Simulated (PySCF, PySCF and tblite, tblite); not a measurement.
# C₃H₉N₃Si₂: a path driven as pyramidal inversion, and NMR exchange

Aim: the barrier and rate of pyramidal inversion in C₃H₉N₃Si₂ (`N#C[Si@@H]1NCCN[SiH2]1`), and what it does to NMR lines.

Computed with tblite 0.8.0 (tight binding) and PySCF 2.14.0 (DFT, with response routines of our own); each step states its level. Atoms count from 0 throughout.

## 1. The starting structure

17 atoms, charge 0, multiplicity 1; geometry from: force field or distance geometry start.

Bonds of the start (Å): C1–Si2 1.86, C4–C5 1.58, C4–H10 1.10, C4–H11 1.09, C5–H12 1.10, C5–H13 1.10, C5–N6 1.49, N0–C1 1.17, N3–C4 1.48, N3–H9 1.03, N6–H14 1.02, N6–Si7 1.74, Si2–H8 1.48, Si2–N3 1.74, Si2–Si7 2.39, Si7–H15 1.47, Si7–H16 1.48.

## 2. GFN2-xTB relaxation, start minimum

The job: settings as JSON, then the geometry in Å.

```
{"job": {"xc": "GFN2-xTB", "basis": "xTB", "kind": "relax"}, "charge": 0, "multiplicity": 1}
N      4.167200    -0.471200    -0.517400
C      3.114700    -0.428200    -0.007400
Si     1.472400    -0.377600     0.864100
N      0.282600    -1.508600     0.275800
C     -1.171000    -1.230600     0.367900
C     -1.664800     0.056200    -0.394400
N     -1.214100     1.353200     0.177300
Si     0.474400     1.733500     0.359000
H      1.538300    -0.589900     2.331900
H      0.458600    -2.411800     0.740200
H     -1.695500    -2.087400    -0.083700
H     -1.489700    -1.183500     1.412600
H     -2.761400     0.053400    -0.360100
H     -1.364100    -0.005200    -1.451300
H     -1.657500     2.114100    -0.339500
H      0.893100     2.252300    -0.952300
H      0.609800     2.743100     1.433500
```

Launch:

```bash
OMP_NUM_THREADS=1 python ens_run.py task.json out
```

The driver reads the study from task.json and runs its stages one after another.

The log of the run:

```text
step      E/eV     max force
  0    -631.19633    2.816
  1    -631.09588    9.236
  2    -631.36967    0.771
  3    -631.41782    0.694
  4    -631.49344    0.952
  5    -631.53037    0.804
  6    -631.58985    0.490
  7    -631.60856    0.443
  8    -631.64266    0.440
  9    -631.66040    0.361
 10    -631.67682    0.254
 11    -631.68835    0.294
 12    -631.69992    0.253
 13    -631.70892    0.250
 14    -631.71656    0.190
 15    -631.72308    0.196
 16    -631.72854    0.187
 17    -631.73329    0.167
 18    -631.73745    0.177
 19    -631.74099    0.184
 20    -631.74406    0.145
 21    -631.74680    0.129
 22    -631.74959    0.150
 23    -631.75259    0.130
 24    -631.75504    0.099
 25    -631.75644    0.103
 26    -631.75810    0.110
 27    -631.76042    0.149
 28    -631.76348    0.180
 29    -631.76627    0.139
 30    -631.76801    0.073
 31    -631.76893    0.068
 32    -631.76968    0.081
 33    -631.77049    0.084
 34    -631.77116    0.064
 35    -631.77163    0.058
 36    -631.77201    0.042
 37    -631.77239    0.051
 38    -631.77275    0.051
 39    -631.77308    0.052
 40    -631.77335    0.048
 41    -631.77363    0.036
 42    -631.77391    0.045
 43    -631.77418    0.040
 44    -631.77442    0.040
 45    -631.77468    0.041
 46    -631.77496    0.043
 47    -631.77523    0.044
 48    -631.77544    0.030
 49    -631.77559    0.025
 50    -631.77572    0.029
 51    -631.77585    0.026
 52    -631.77597    0.030
 53    -631.77608    0.025
 54    -631.77617    0.025
 55    -631.77627    0.028
 56    -631.77640    0.034
 57    -631.77653    0.028
 58    -631.77661    0.022
 59    -631.77666    0.017
 60    -631.77668    0.015
 61    -631.77671    0.018
 62    -631.77675    0.017
 63    -631.77678    0.025
 64    -631.77681    0.010
 65    -631.77683    0.016
 66    -631.77684    0.016
 67    -631.77685    0.011
 68    -631.77686    0.006
 69    -631.77687    0.007
 70    -631.77688    0.008
 71    -631.77688    0.006
 72    -631.77689    0.004
 73    -631.77689    0.005
 74    -631.77690    0.007
 75    -631.77690    0.007
 76    -631.77691    0.004
 77    -631.77691    0.005
 78    -631.77691    0.005
 79    -631.77691    0.006
 80    -631.77692    0.006
 81    -631.77692    0.004
 82    -631.77693    0.005
 83    -631.77693    0.005
 84    -631.77693    0.007
 85    -631.77694    0.007
 86    -631.77695    0.006
 87    -631.77695    0.006
 88    -631.77696    0.006
 89    -631.77697    0.007
 90    -631.77697    0.008
 91    -631.77698    0.010
 92    -631.77699    0.009
 93    -631.77700    0.007
 94    -631.77700    0.005
 95    -631.77701    0.005
 96    -631.77701    0.005
 97    -631.77701    0.005
 98    -631.77701    0.004
 99    -631.77701    0.003
```

Hardware: 1 thread of AMD EPYC 9B45, shared host.

Relaxing gained 0.581 eV and moved the atoms by 0.26 Å on average (rms).

## 3. Relaxed scan, inversion

The job: settings as JSON, then the geometry in Å.

```
{"job": {"xc": "GFN2-xTB", "basis": "xTB", "coordinate": [["t", [14, 5, 7, 6], 0.3333333333333333], ["t", [5, 7, 14, 6], 0.3333333333333333], ["t", [7, 14, 5, 6], 0.3333333333333333]], "kind": "drive"}, "charge": 0, "multiplicity": 1}
N      3.961579    -0.905227    -0.516528
C      2.978073    -0.667292     0.021417
Si     1.406176    -0.211073     0.926172
N      0.293035    -1.386540     0.336943
C     -1.140158    -1.178257     0.395411
C     -1.582084     0.022371    -0.450524
N     -1.211228     1.284932     0.160702
Si     0.429710     1.783875     0.334807
H      1.794917    -0.388671     2.345442
H      0.543020    -2.363520     0.354344
H     -1.640653    -2.067517     0.003612
H     -1.485215    -1.019087     1.426409
H     -2.670553    -0.017464    -0.543793
H     -1.150985    -0.087728    -1.454916
H     -1.911285     1.995394     0.016200
H      1.017611     2.401058    -0.872018
H      0.361041     2.816774     1.372598
```

The log of the run:

```text
point  coordinate     E/eV
  0     13.600     -631.77386
  1      9.200     -631.76752
  2      4.700     -631.75982
  3      0.100     -631.75453
  4     -4.400     -631.75090
  5     -9.000     -631.75365
  6    -13.500     -631.75612
  7    -18.000     -631.76189
```

The highest point is number 4, 0.5 kcal/mol above the first.

## 4. Nudged elastic band, leg 1

Changed since step 3:

```diff
@@ -1,2 +1,2 @@
-{"job": {"xc": "GFN2-xTB", "basis": "xTB", "coordinate": [["t", [14, 5, 7, 6], 0.3333333333333333], ["t", [5, 7, 14, 6], 0.3333333333333333], ["t", [7, 14, 5, 6], 0.3333333333333333]], "kind": "drive"}, "charge": 0, "multiplicity": 1}
+{"job": {"xc": "GFN2-xTB", "basis": "xTB", "kind": "neb"}, "charge": 0, "multiplicity": 1}
 N      3.961579    -0.905227    -0.516528
```

The log of the run:

```text
image   E - E0 / eV
  0       0.0000
  1       0.0061
  2       0.0191
  3       0.0253
  4       0.0198
  5       0.0147
  6       0.0127
```

The highest point is number 3, 0.6 kcal/mol above the first.

## 5. Saddle search, leg 1

The job: settings as JSON, then the geometry in Å.

```
{"job": {"xc": "GFN2-xTB", "basis": "xTB", "kind": "saddle"}, "charge": 0, "multiplicity": 1}
N      3.947193    -0.939591    -0.774627
C      2.973061    -0.685957    -0.227259
Si     1.415438    -0.200816     0.686657
N      0.273288    -1.378114     0.158807
C     -1.157011    -1.141881     0.180132
C     -1.547537     0.019275    -0.751263
N     -1.197783     1.320160    -0.230518
Si     0.426504     1.791190     0.083992
H      1.825576    -0.369527     2.102236
H      0.513369    -2.357061     0.170839
H     -1.671091    -2.043747    -0.160284
H     -1.511932    -0.912421     1.195617
H     -2.624718    -0.024941    -0.927615
H     -1.036761    -0.132133    -1.708437
H     -1.975222     1.836894     0.139341
H      1.017539     2.438031    -1.099948
H      0.330087     2.780639     1.162331
```

The log of the run:

```text
step      E/eV     max force
  0    -631.75172   0.0422
  1    -631.75432   0.0977
  2    -631.75340   0.0346
  3    -631.75440   0.0462
  4    -631.75457   0.0142
  5    -631.75457   0.0365
  6    -631.75460   0.0010
lowest wavenumbers (cm-1): -252.6 41.1 80.9 118.4 139.7 233.8
```

Hardware: 1 thread of AMD EPYC 9B45, shared host.

Point group C1; 1 imaginary mode, 253i cm⁻¹, carried by H14, N6. Steps downhill from it reached both ends.

## 6. Shieldings, start: PBE0/pcSseg-1

The job: settings as JSON, then the geometry in Å.

```
{"job": {"kind": "nmr", "xc": "PBE0", "basis": "pcSseg-1", "pop": false}, "charge": 0, "multiplicity": 1}
N      3.961579    -0.905227    -0.516528
C      2.978073    -0.667292     0.021417
Si     1.406176    -0.211073     0.926172
N      0.293035    -1.386540     0.336943
C     -1.140158    -1.178257     0.395411
C     -1.582084     0.022371    -0.450524
N     -1.211228     1.284932     0.160702
Si     0.429710     1.783875     0.334807
H      1.794917    -0.388671     2.345442
H      0.543020    -2.363520     0.354344
H     -1.640653    -2.067517     0.003612
H     -1.485215    -1.019087     1.426409
H     -2.670553    -0.017464    -0.543793
H     -1.150985    -0.087728    -1.454916
H     -1.911285     1.995394     0.016200
H      1.017611     2.401058    -0.872018
H      0.361041     2.816774     1.372598
```

The log of the run:

```text
coarse grid: 15272 points
cycle   1  E = -862.2520593003  dE =  9.472e-01  |g| = 5.668e-01  |ddm| = 3.850e+00
cycle   2  E = -862.1162128861  dE =  1.358e-01  |g| = 9.685e-01  |ddm| = 1.346e+00
cycle   3  E = -862.3201852624  dE = -2.040e-01  |g| = 1.842e-01  |ddm| = 8.752e-01
cycle   4  E = -862.3262849999  dE = -6.100e-03  |g| = 7.586e-02  |ddm| = 1.477e-01
cycle   5  E = -862.3274953373  dE = -1.210e-03  |g| = 1.414e-02  |ddm| = 7.056e-02
cycle   6  E = -862.3275412195  dE = -4.588e-05  |g| = 2.836e-03  |ddm| = 1.574e-02
cycle   7  E = -862.3275432674  dE = -2.048e-06  |g| = 5.507e-04  |ddm| = 3.546e-03
final grid: 138800 points
cycle   8  E = -862.3690887613  dE = -2.885e-05  |g| = 8.379e-03  |ddm| = 2.617e-02
cycle   9  E = -862.3690749848  dE =  1.378e-05  |g| = 1.146e-02  |ddm| = 2.044e-02
cycle  10  E = -862.3691049074  dE = -2.992e-05  |g| = 1.347e-03  |ddm| = 1.218e-02
cycle  11  E = -862.3691052389  dE = -3.315e-07  |g| = 5.965e-04  |ddm| = 1.180e-03
cycle  12  E = -862.3691053069  dE = -6.799e-08  |g| = 2.019e-04  |ddm| = 4.382e-04
cycle  13  E = -862.3691053153  dE = -8.458e-09  |g| = 3.948e-05  |ddm| = 1.513e-04
cycle  14  E = -862.3691053157  dE = -3.429e-10  |g| = 9.522e-06  |ddm| = 4.291e-05
converged SCF energy = -862.3691053157

GIAO shielding tensors (ppm)
atom      isotropic    diamagn.    paramagn.     s11        s22        s33       span
  0 N      -92.096     337.735    -429.832   -299.873   -269.493    293.076    592.949
  1 C       61.018     262.024    -201.006    -54.771    -50.835    288.661    343.432
  2 Si     417.006     879.436    -462.430    374.122    403.645    473.250     99.128
  3 N      244.219     322.349     -78.130    196.791    240.970    294.897     98.106
  4 C      137.079     242.776    -105.697    124.696    138.954    147.588     22.892
  5 C      136.835     244.214    -107.379    124.162    139.860    146.484     22.321
  6 N      251.829     321.217     -69.388    202.302    244.926    308.258    105.955
  7 Si     411.173     879.892    -468.720    361.365    397.846    474.307    112.941
  8 H       26.330      27.068      -0.738     23.073     23.912     32.004      8.931
  9 H       30.746      31.760      -1.014     21.121     29.213     41.904     20.783
 10 H       28.780      29.253      -0.474     23.234     28.332     34.773     11.539
 11 H       28.349      29.084      -0.735     23.679     27.117     34.251     10.572
 12 H       28.841      29.332      -0.490     23.404     28.327     34.794     11.390
 13 H       28.349      30.404      -2.054     24.210     27.111     33.727      9.516
 14 H       31.217      31.078       0.138     21.486     28.836     43.329     21.844
 15 H       26.461      28.791      -2.330     22.830     24.536     32.017      9.187
 16 H       26.882      28.318      -1.436     23.412     25.117     32.118      8.706
```

It took 16 s on 1 thread of AMD EPYC 9B45, shared host; peak memory 0.92 GiB.

In short: HOMO -6.90 eV, LUMO -0.89 eV; dipole 5.05 D.

(Part 1 of 2 ends here.)
